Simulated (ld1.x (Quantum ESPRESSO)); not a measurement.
# Pseudopotential generation for Pm: TM, PBE

Aim: build the potential from the settings below, then test how well it stands in for the atom: other configurations, scattering, ghost states and the plane-wave cutoff that it needs.

Method: ld1.x (Quantum ESPRESSO) 7.5, PBE, scalar-relativistic.

### Step 1. The atom and the settings

Typed settings, in words:

```json
{
  "element": "promethium (Pm, Z = 61)",
  "type": "norm-conserving Troullier–Martins (Kleinman–Bylander form)",
  "frozen core": "[Xe]",
  "valence charge": "7",
  "reference configuration": "4f4 5d1 6s2 6p0",
  "partial waves": "6s (bound): rc 3.20 bohr; 6p (bound, empty): rc 3.40 bohr; 4f (bound): rc 1.65 bohr; 5d (bound): rc 2.55 bohr",
  "local potential": "the d channel",
  "core correction": "not asked for"
}
```

### Step 2. Generation

File Pm.in:

```
 &input
   title='Pm', zed=61., rel=1, dft='PBE', iswitch=3,
   config='[Xe] 4f4 5d1 6s2 6p0',
   nld=4, rlderiv=3.70, eminld=-3.0, emaxld=5.0, deld=0.02
 /
 &inputp
   pseudotype=2, tm=.true., lloc=2,
   nlcc=.false.,
   file_pseudopw='Pm.UPF', file_wfcaegen='ae.wfc', file_wfcncgen='nc.wfc', file_beta='beta', file_chi='chi'
 /
4
6S  1  0   2.00   0.00  3.20  3.20  0.0
6P  2  1   0.00   0.00  3.40  3.40  0.0
4F  4  3   4.00   0.00  1.65  1.65  0.0
5D  3  2   1.00   0.00  2.55  2.55  0.0
 &test
   configts(1)='4f4 5d1 6s2 6p0'
 /
```

Run with:

```bash
$ ld1.x < Pm.in > Pm.out
```

The output, Pm.out (without the banner and most projector matrices):

```text
     Program LD1 v.7.5
     --------------------------- All-electron run ----------------------------

     Pm
     scalar relativistic calculation

     atomic number is 61.00
     dft =PBE   lsd =0 sic =0 latt =0  beta=0.20 tr2=1.0E-14
     Exchange-correlation= PBE
                           (   1   4   3   4   0   0   0)
     mesh =1259 r(mesh) = 100.89962 a.u. xmin = -7.00 dx = 0.01250
     1 Ry =  13.60569312 eV, c = 137.03599908

     n l     nl                  e(Ry)          e(Ha)          e(eV)
     1 0     1S 1( 2.00)     -3309.6858     -1654.8429    -45030.5689
     2 0     2S 1( 2.00)      -538.5223      -269.2612     -7326.9696
     2 1     2P 1( 6.00)      -480.9335      -240.4668     -6543.4337
     3 0     3S 1( 2.00)      -117.8768       -58.9384     -1603.7952
     3 1     3P 1( 6.00)       -99.7975       -49.8988     -1357.8145
     4 0     4S 1( 2.00)       -23.8430       -11.9215      -324.4004
     4 1     4P 1( 6.00)       -17.8998        -8.9499      -243.5397
     3 2     3D 1(10.00)       -75.0258       -37.5129     -1020.7784
     5 0     5S 1( 2.00)        -3.3230        -1.6615       -45.2122
     5 1     5P 1( 6.00)        -1.8628        -0.9314       -25.3450
     4 2     4D 1(10.00)        -9.5039        -4.7520      -129.3075
     4 3     4F 1( 4.00)        -0.5497        -0.2749        -7.4792
     5 2     5D 1( 1.00)        -0.2085        -0.1042        -2.8366
     6 0     6S 1( 2.00)        -0.2889        -0.1445        -3.9313
     6 1     6P 1( 0.00)        -0.0984        -0.0492        -1.3388

     final scf error:  4.2E-15 reached in  30 iterations

     Etot =  -20040.960291 Ry,  -10020.480145 Ha, -272671.155609 eV

     Ekin =   21377.385604 Ry,   10688.692802 Ha,  290854.148303 eV
     Encl =  -48704.951213 Ry,  -24352.475606 Ha, -662664.619770 eV
     Eh   =    7743.191005 Ry,    3871.595502 Ha,  105351.480604 eV
     Exc  =    -456.585687 Ry,    -228.292844 Ha,   -6212.164745 eV

     normalization and overlap integrals

     s(1S/1S) =  1.000000  <r> =   0.0232  <r2> =    0.0007  r(max) =   0.0148
     s(2S/2S) =  1.000000  <r> =   0.0990  <r2> =    0.0116  r(max) =   0.0843
     s(2P/2P) =  1.000000  <r> =   0.0871  <r2> =    0.0093  r(max) =   0.0673
     s(3S/3S) =  1.000000  <r> =   0.2605  <r2> =    0.0775  r(max) =   0.2379
     s(3P/3P) =  1.000000  <r> =   0.2588  <r2> =    0.0776  r(max) =   0.2350
     s(4S/4S) =  1.000000  <r> =   0.5920  <r2> =    0.3953  r(max) =   0.5497
     s(4P/4P) =  1.000000  <r> =   0.6263  <r2> =    0.4460  r(max) =   0.5779
     s(3D/3D) =  1.000000  <r> =   0.2363  <r2> =    0.0657  r(max) =   0.1924
     s(5S/5S) =  1.000000  <r> =   1.4168  <r2> =    2.2563  r(max) =   1.2701
     s(5P/5P) =  1.000000  <r> =   1.6501  <r2> =    3.0906  r(max) =   1.4393
     s(4D/4D) =  1.000000  <r> =   0.6848  <r2> =    0.5437  r(max) =   0.6000
     s(4F/4F) =  1.000000  <r> =   0.9598  <r2> =    1.2156  r(max) =   0.6229
     s(5D/5D) =  1.000000  <r> =   2.8725  <r2> =   10.1134  r(max) =   2.0424
     s(6S/6S) =  1.000000  <r> =   4.1569  <r2> =   19.6114  r(max) =   3.5400
     s(6P/6P) =  1.000000  <r> =   5.7685  <r2> =   38.3161  r(max) =   4.7191

     ------------------------ End of All-electron run ------------------------

     --------------------- Generating NC pseudopotential ---------------------

      Generating local pot.: lloc=2, matching radius rcloc =   2.5500

      Wfc   6S  rcut= 3.203  Using Troullier-Martins method

      Wfc   6P  rcut= 3.367  Using Troullier-Martins method

      Wfc   4F  rcut= 1.631  Using Troullier-Martins method

     ------------------- End of pseudopotential generation -------------------

     [... the all-electron block is printed once more ...]


     Computing logarithmic derivative in   3.69838
     Computing logarithmic derivative in   3.69838
     Computing the partial wave expansion
     R is outside the sphere for l=    0 j= 0.00
     R is outside the sphere for l=    1 j= 0.00
       no projector for channel:   2
     R is outside the sphere for l=    3 j= 0.00

     ---------------------- Testing the pseudopotential ----------------------

     Pm
     scalar relativistic calculation

     atomic number is 61.00   valence charge is  7.00
     dft =PBE   lsd =0 sic =0 latt =0  beta=0.20 tr2=1.0E-14
     mesh =1259 r(mesh) = 100.89962 xmin = -7.00 dx = 0.01250

     n l     nl             e AE (Ry)        e PS (Ry)    De AE-PS (Ry)
     4 3     4F   1( 4.00)       -0.54971       -0.54971        0.00000
     3 2     5D   1( 1.00)       -0.20848       -0.20848       -0.00000
     1 0     6S   1( 2.00)       -0.28895       -0.28895        0.00000
     2 1     6P   1( 0.00)       -0.09840       -0.09840       -0.00000

     eps = 1.3E-15  iter = 24

     Etot =  -20040.960291 Ry,  -10020.480145 Ha, -272671.155609 eV
     Etotps =   -25.499034 Ry,     -12.749517 Ha,    -346.932033 eV

     Ekin =      88.618542 Ry,      44.309271 Ha,    1205.716684 eV
     Encl =     -66.353598 Ry,     -33.176799 Ha,    -902.786686 eV
     Ehrt =      24.188667 Ry,      12.094333 Ha,     329.103578 eV
     Ecxc =      -5.863470 Ry,      -2.931735 Ha,     -79.776579 eV
     Epseu=     -66.089175 Ry,     -33.044587 Ha,    -899.189030 eV

     ---------------------- End of pseudopotential test ----------------------
```

It took 2.4 s on 1 thread of Neoverse-V1, shared host. (Generation and the later configuration tests together.)

All-electron and pseudo partial waves u(r) = r·R(r), from the program's wave files:

```csv
r (bohr),4f AE,4f PS,6s AE,6s PS
0.170,0.2195,0.0208,-0.1021,0.0103
0.340,0.7159,0.2454,0.0730,0.0212
0.510,0.9850,0.7358,0.1517,0.0330
0.680,1.0202,1.1224,0.0018,0.0465
0.850,0.9409,1.1447,-0.1634,0.0621
1.020,0.8252,0.9501,-0.2504,0.0807
1.190,0.7077,0.7477,-0.2539,0.1028
1.360,0.6003,0.6056,-0.1972,0.1293
1.530,0.5061,0.5062,-0.1060,0.1607
1.700,0.4254,0.4254,-0.0005,0.1973
1.870,0.3571,0.3571,0.1056,0.2391
2.040,0.2999,0.2999,0.2039,0.2852
2.210,0.2522,0.2522,0.2904,0.3341
2.380,0.2125,0.2125,0.3634,0.3834
2.550,0.1795,0.1795,0.4230,0.4302
2.720,0.1520,0.1520,0.4699,0.4717
2.890,0.1292,0.1292,0.5053,0.5055
3.060,0.1101,0.1101,0.5306,0.5306
3.230,0.0941,0.0941,0.5472,0.5472
3.400,0.0807,0.0807,0.5562,0.5562
3.570,0.0693,0.0693,0.5587,0.5587
3.740,0.0597,0.0597,0.5556,0.5556
3.910,0.0514,0.0514,0.5478,0.5478
4.080,0.0444,0.0444,0.5361,0.5361
4.250,0.0384,0.0384,0.5212,0.5212
4.420,0.0333,0.0333,0.5039,0.5039
```

### Step 3. Configuration tests

File Pm.test.in:

```
 &input
   title='Pm', zed=61., rel=1, dft='PBE', iswitch=2,
   config='[Xe] 4f4 5d1 6s2 6p0'
 /
 &test
   file_pseudo='Pm.UPF', nconf=8,
   configts(1)='4f4 5d1 6s2 6p0',
   configts(2)='4f5 5d0 6s2 6p0',
   configts(3)='4f5 5d0 6s1 6p0',
   configts(4)='4f5 5d0 6s0 6p0',
   configts(5)='4f5 5d1 6s0 6p0',
   configts(6)='4f5 5d0 6s1 6p1',
   configts(7)='4f3 5d0 6s0 6p0',
   configts(8)='4f5 5d0 6s0 6p1'
 /
```

Run with:

```bash
$ ld1.x < Pm.test.in > Pm.test.out
```

Pm.test.out, the pseudopotential blocks, each with the warnings that came before it:

```text
     ---------------------- Testing the pseudopotential ----------------------

     Pm
     scalar relativistic calculation

     atomic number is 61.00   valence charge is  7.00
     dft =PBE   lsd =0 sic =0 latt =0  beta=0.20 tr2=1.0E-14
     mesh =1259 r(mesh) = 100.89962 xmin = -7.00 dx = 0.01250

     n l     nl             e AE (Ry)        e PS (Ry)    De AE-PS (Ry)
     4 3     4F   1( 4.00)       -0.54971       -0.54971        0.00000
     3 2     5D   1( 1.00)       -0.20848       -0.20848       -0.00000
     1 0     6S   1( 2.00)       -0.28895       -0.28895        0.00000
     2 1     6P   1( 0.00)       -0.09840       -0.09840       -0.00000

     eps = 7.3E-15  iter = 19

     Etot =  -20040.960291 Ry,  -10020.480145 Ha, -272671.155609 eV
     Etotps =   -25.499034 Ry,     -12.749517 Ha,    -346.932030 eV

     Ekin =      88.618542 Ry,      44.309271 Ha,    1205.716693 eV
     Encl =     -66.353598 Ry,     -33.176799 Ha,    -902.786686 eV
     Ehrt =      24.188667 Ry,      12.094333 Ha,     329.103577 eV
     Ecxc =      -5.863470 Ry,      -2.931735 Ha,     -79.776579 eV
     Epseu=     -66.089175 Ry,     -33.044588 Ha,    -899.189036 eV

     ---------------------- End of pseudopotential test ----------------------

     Warning: n=2, l=1 expected 0 nodes, found 1
     ---------------------- Testing the pseudopotential ----------------------

     Pm
     [...]
     n l     nl             e AE (Ry)        e PS (Ry)    De AE-PS (Ry)
     4 3     4F   1( 5.00)       -0.15819       -0.06947       -0.08872  !
     3 2     5D   1( 0.00)       -0.13249       -0.10977       -0.02272  !
     1 0     6S   1( 2.00)       -0.26032       -0.26157        0.00124
     2 1     6P   1( 0.00)       -0.08965       -0.08965        0.00000

     eps = 7.4E-15  iter = 26

     Etot =  -20041.139296 Ry,  -10020.569648 Ha, -272673.591103 eV
     Etotps =   -25.638583 Ry,     -12.819292 Ha,    -348.830698 eV
     dEtot_ae =      -0.179006 Ry
     dEtot_ps =      -0.139549 Ry,   Delta E=      -0.039456 Ry

     [...]
     ---------------------- End of pseudopotential test ----------------------

     ---------------------- Testing the pseudopotential ----------------------

     Pm
     [...]
     n l     nl             e AE (Ry)        e PS (Ry)    De AE-PS (Ry)
     4 3     4F   1( 5.00)       -0.59916       -0.49579       -0.10337  !
     3 2     5D   1( 0.00)       -0.53395       -0.49618       -0.03777  !
     1 0     6S   1( 1.00)       -0.61079       -0.60516       -0.00563  !
     2 1     6P   1( 0.00)       -0.38764       -0.38764        0.00000

     eps = 5.3E-15  iter = 24

     Etot =  -20040.707645 Ry,  -10020.353822 Ha, -272667.718180 eV
     Etotps =   -25.207862 Ry,     -12.603931 Ha,    -342.970435 eV
     dEtot_ae =       0.252646 Ry
     dEtot_ps =       0.291172 Ry,   Delta E=      -0.038526 Ry

     [...]
     ---------------------- End of pseudopotential test ----------------------

     Warning: n=4, l=3 expected 0 nodes, found 1
     ---------------------- Testing the pseudopotential ----------------------

     Pm
     [...]
     n l     nl             e AE (Ry)        e PS (Ry)    De AE-PS (Ry)
     4 3     4F   1( 5.00)       -1.11651       -0.99085       -0.12566  !
     3 2     5D   1( 0.00)       -0.99993       -0.92607       -0.07386  !
     1 0     6S   1( 0.00)       -0.99884       -0.94746       -0.05138  !
     2 1     6P   1( 0.00)       -0.71435       -0.71435        0.00000

     eps = 3.5E-15  iter = 14

     Etot =  -20039.903542 Ry,  -10019.951771 Ha, -272656.777802 eV
     Etotps =   -24.428576 Ry,     -12.214288 Ha,    -332.367714 eV
     dEtot_ae =       1.056749 Ry
     dEtot_ps =       1.070458 Ry,   Delta E=      -0.013708 Ry

     [...]
     ---------------------- End of pseudopotential test ----------------------

     ---------------------- Testing the pseudopotential ----------------------

     Pm
     [...]
     n l     nl             e AE (Ry)        e PS (Ry)    De AE-PS (Ry)
     4 3     4F   1( 5.00)       -0.47134       -0.36951       -0.10183  !
     3 2     5D   1( 1.00)       -0.44736       -0.42381       -0.02355  !
     1 0     6S   1( 0.00)       -0.55164       -0.54227       -0.00937  !
     2 1     6P   1( 0.00)       -0.34411       -0.34411        0.00000

     eps = 4.6E-16  iter = 12

     Etot =  -20040.616796 Ry,  -10020.308398 Ha, -272666.482122 eV
     Etotps =   -25.094352 Ry,     -12.547176 Ha,    -341.426056 eV
     dEtot_ae =       0.343495 Ry
     dEtot_ps =       0.404682 Ry,   Delta E=      -0.061187 Ry

     [...]
     ---------------------- End of pseudopotential test ----------------------

     BEWARE! Errors in PS-KS equations
     Warning: n=1, l=0 expected 0 nodes, found 1
     Warning: n=3, l=2 expected 0 nodes, found 1
     ---------------------- Testing the pseudopotential ----------------------

     Pm
     [...]
     n l     nl             e AE (Ry)        e PS (Ry)    De AE-PS (Ry)
     4 3     4F   1( 5.00)       -0.24844       -0.00601       -0.24243  !
     3 2     5D   1( 0.00)       -0.20158       -0.20158        0.00000
     1 0     6S   1( 1.00)       -0.31078       -0.18029       -0.13049  !
     2 1     6P   1( 1.00)       -0.13099       -0.11905       -0.01194  !

     eps = 3.6E-15  iter = 54

     Etot =  -20040.964074 Ry,  -10020.482037 Ha, -272671.207083 eV
     Etotps =    -0.329385 Ry,      -0.164693 Ha,      -4.481512 eV
     dEtot_ae =      -0.003783 Ry
     dEtot_ps =      25.169649 Ry,   Delta E=     -25.173432 Ry

     [...]
     ---------------------- End of pseudopotential test ----------------------

     ---------------------- Testing the pseudopotential ----------------------

     Pm
     [...]
     n l     nl             e AE (Ry)        e PS (Ry)    De AE-PS (Ry)
     4 3     4F   1( 3.00)       -3.73840       -3.97656        0.23816  !
     3 2     5D   1( 0.00)       -2.68452       -2.70208        0.01755  !
     1 0     6S   1( 0.00)       -2.25992       -2.25992        0.00000
     2 1     6P   1( 0.00)       -1.81826       -1.81826        0.00000

     eps = 6.0E-15  iter = 14

     Etot =  -20035.177748 Ry,  -10017.588874 Ha, -272592.480102 eV
     Etotps =   -19.625751 Ry,      -9.812875 Ha,    -267.021939 eV
     dEtot_ae =       5.782543 Ry
     dEtot_ps =       5.873283 Ry,   Delta E=      -0.090740 Ry

     [...]
     ---------------------- End of pseudopotential test ----------------------

     BEWARE! Errors in PS-KS equations
     ---------------------- Testing the pseudopotential ----------------------

     Pm
     [...]
     n l     nl             e AE (Ry)        e PS (Ry)    De AE-PS (Ry)
     4 3     4F   1( 5.00)       -0.68505       -0.65040       -0.03465  !
     3 2     5D   1( 0.00)       -0.60081       -0.60081        0.00000
     1 0     6S   1( 0.00)       -0.66019       -0.66019        0.00000
     2 1     6P   1( 1.00)       -0.43491       -0.43491        0.00000

     eps = 4.8E-25  iter =  6

     Etot =  -20040.483290 Ry,  -10020.241645 Ha, -272664.665682 eV
     Etotps =    -3.686912 Ry,      -1.843456 Ha,     -50.162993 eV
     dEtot_ae =       0.477001 Ry
     dEtot_ps =      21.812122 Ry,   Delta E=     -21.335121 Ry

     [...]
     ---------------------- End of pseudopotential test ----------------------
```

2 tests gave no usable energy difference (4f5 5d0 6s1 6p1; 4f5 5d0 6s0 6p1).

Energies count from the reference configuration 4f4 5d1 6s2 6p0; the error is all-electron less pseudo. A star marks tests that logged a warning.

| valence configuration | charge | ΔE all-electron (eV) | error AE − PS (meV) |
| --- | --- | --- | --- |
| 4f5 5d0 6s2 6p0 * | 0 | -2.436 | -537 |
| 4f5 5d0 6s1 6p0 | +1 | 3.437 | -524 |
| 4f5 5d0 6s0 6p0 * | +2 | 14.378 | -187 |
| 4f5 5d1 6s0 6p0 | +1 | 4.673 | -832 |
| 4f3 5d0 6s0 6p0 | +4 | 78.676 | -1235 |

### Step 4. Logarithmic derivatives

Taken from the files of the generation run. The phase is arctan(r·u′/u) with u = r·R, unwrapped, with energies in Ry. A pole is an energy at which the radial function vanishes at the test radius. The pseudo phase is shifted by a multiple of π to meet the all-electron one at the reference energy. Levels narrower than the energy grid can be missing from the poles. The last column is the largest difference on the grid between −1 and +1 Ry.

```tsv
channel	radius (bohr)	reference (Ry)	poles AE	poles PS	window around the reference with phases within 0.05 rad (Ry)	largest difference near zero (rad)
s	3.70	-0.29	0.90	-1.85, 0.83, 3.64	-1.8 to 1.5	0.014
p	3.70	-0.10	-1.83, 1.74	-0.21, 1.93	-0.2 to 0.1	3.112
d	3.70	-0.21	0.09, 3.32	0.09, 3.25	below 1.3	0.004
f	3.70	-0.55	-0.55, 2.07	-0.55, 2.23	below 0.7	0.103
```

Phases (rad) along the scan:

```
E (Ry)    p AE    p PS    f AE    f PS
 -3.00   1.398   1.403   1.424   1.424
 -2.52   1.373   1.386   1.412   1.412
 -2.04   1.288   1.362   1.398   1.398
 -1.56  -1.766   1.327   1.378   1.378
 -1.08  -1.842   1.270   1.348   1.348
 -0.60  -1.955   1.155   1.235   1.236
 -0.12  -2.291  -2.290  -1.893  -1.891
  0.36  -3.766  -3.614  -2.076  -2.068
  0.84  -4.465  -4.397  -2.961  -2.858
  1.32  -4.636  -4.598  -4.361  -4.300
  1.80  -4.721  -4.693  -4.638  -4.604
  2.28  -4.785  -4.764  -4.758  -4.721
  2.76  -4.856  -4.848  -4.870  -4.807
  3.24  -4.978  -5.044  -5.112  -4.917
  3.72  -5.391  -6.740  -6.741  -5.201
  4.20  -7.126  -7.628  -7.592  -6.843
  4.68  -7.600  -7.760  -7.741  -7.570
```

### Step 5. Cutoff and ghost test in a Bessel basis

A separate test, outside the generator: the pseudo-atom's Hamiltonian at the reference potential is diagonalised in spherical Bessel functions j_l(qr) that vanish at 20 bohr, with q² up to the cutoff.

All-electron valence levels (Ry): 6s -0.2889, 6p -0.0984, 4f -0.5497, 5d -0.2085. The lowest levels of each channel (Ry) by cutoff; the last column sums, over occupied levels, occupation times the distance from the level at 400 Ry. A positive value at high cutoff is not a bound level.

```csv
cutoff (Ry),s #1,s #2,p #1,p #2,f #1,d #1,Σ f·Δε (mRy)
8,-1.7383,-0.2886,-0.0988,0.0021,0.0934,-0.1716,2610.1
18,-1.8502,-0.2889,-0.2053,-0.0983,0.0934,-0.2084,2572.7
30,-1.8505,-0.2889,-0.2058,-0.0984,0.0934,-0.2085,2572.6
50,-1.8506,-0.2889,-0.2062,-0.0984,0.0934,-0.2085,2572.4
80,-1.8506,-0.2889,-0.2062,-0.0984,-0.0315,-0.2085,2072.8
120,-1.8506,-0.2889,-0.2062,-0.0984,-0.5312,-0.2085,74.1
160,-1.8506,-0.2889,-0.2062,-0.0984,-0.5493,-0.2085,1.7
180,-1.8506,-0.2889,-0.2062,-0.0984,-0.5493,-0.2085,1.5
230,-1.8506,-0.2889,-0.2062,-0.0984,-0.5496,-0.2085,0.4
300,-1.8506,-0.2889,-0.2062,-0.0984,-0.5497,-0.2085,0.0
400,-1.8506,-0.2889,-0.2062,-0.0984,-0.5497,-0.2085,0.0
```

The sum stays within 10 mRy from 160 Ry and within 1 mRy from 230 Ry. The sum leaves out empty levels, which can need more. Ghost test: ghost states, bound below the all-electron valence or empty levels of the same l: s at -25.2 eV, p at -2.81 eV.

### Step 6. Outcome

```
                                                quantity                                              value
               cutoffs for 10 and 1 mRy, occupied levels                                  160 Ry and 230 Ry
                                            bound ghosts                      s at -25.18 eV, p at -2.81 eV
                            largest test error (AE − PS)  -1235 meV, for 4f3 5d0 6s0 6p0 (2 tests unsolved)
largest phase difference near zero energy, channels read                                          3.112 rad
```

**Reading.** A bound ghost (s, p) makes it unfit for use: electrons can fall into a state that the atom doesn't have. By total energies transferability is poor: the largest error is 1235 meV on 78.7 eV, for 4f3 5d0 6s0 6p0. That test lies far up in energy; among those under 40 eV, nearer to bonding, the largest error is 832 meV. Of the tests 2 gave no usable energy difference, which is a warning in itself. The potential is very hard: the looser tolerance needs 160 Ry. The slowest occupied level is 4f: taken alone it needs 160 Ry to come within 1 mRy, against 18 Ry for 5d. Near zero energy the largest phase difference among the channels read is 3.11 rad, in the p channel. A step near π is an extra or missing state, not a misfit of shape. The pseudo curves have poles with no partner nearby in the atom's: s at -1.85 Ry, p at -0.21 Ry. All of this concerns the isolated atom, not yet a solid.
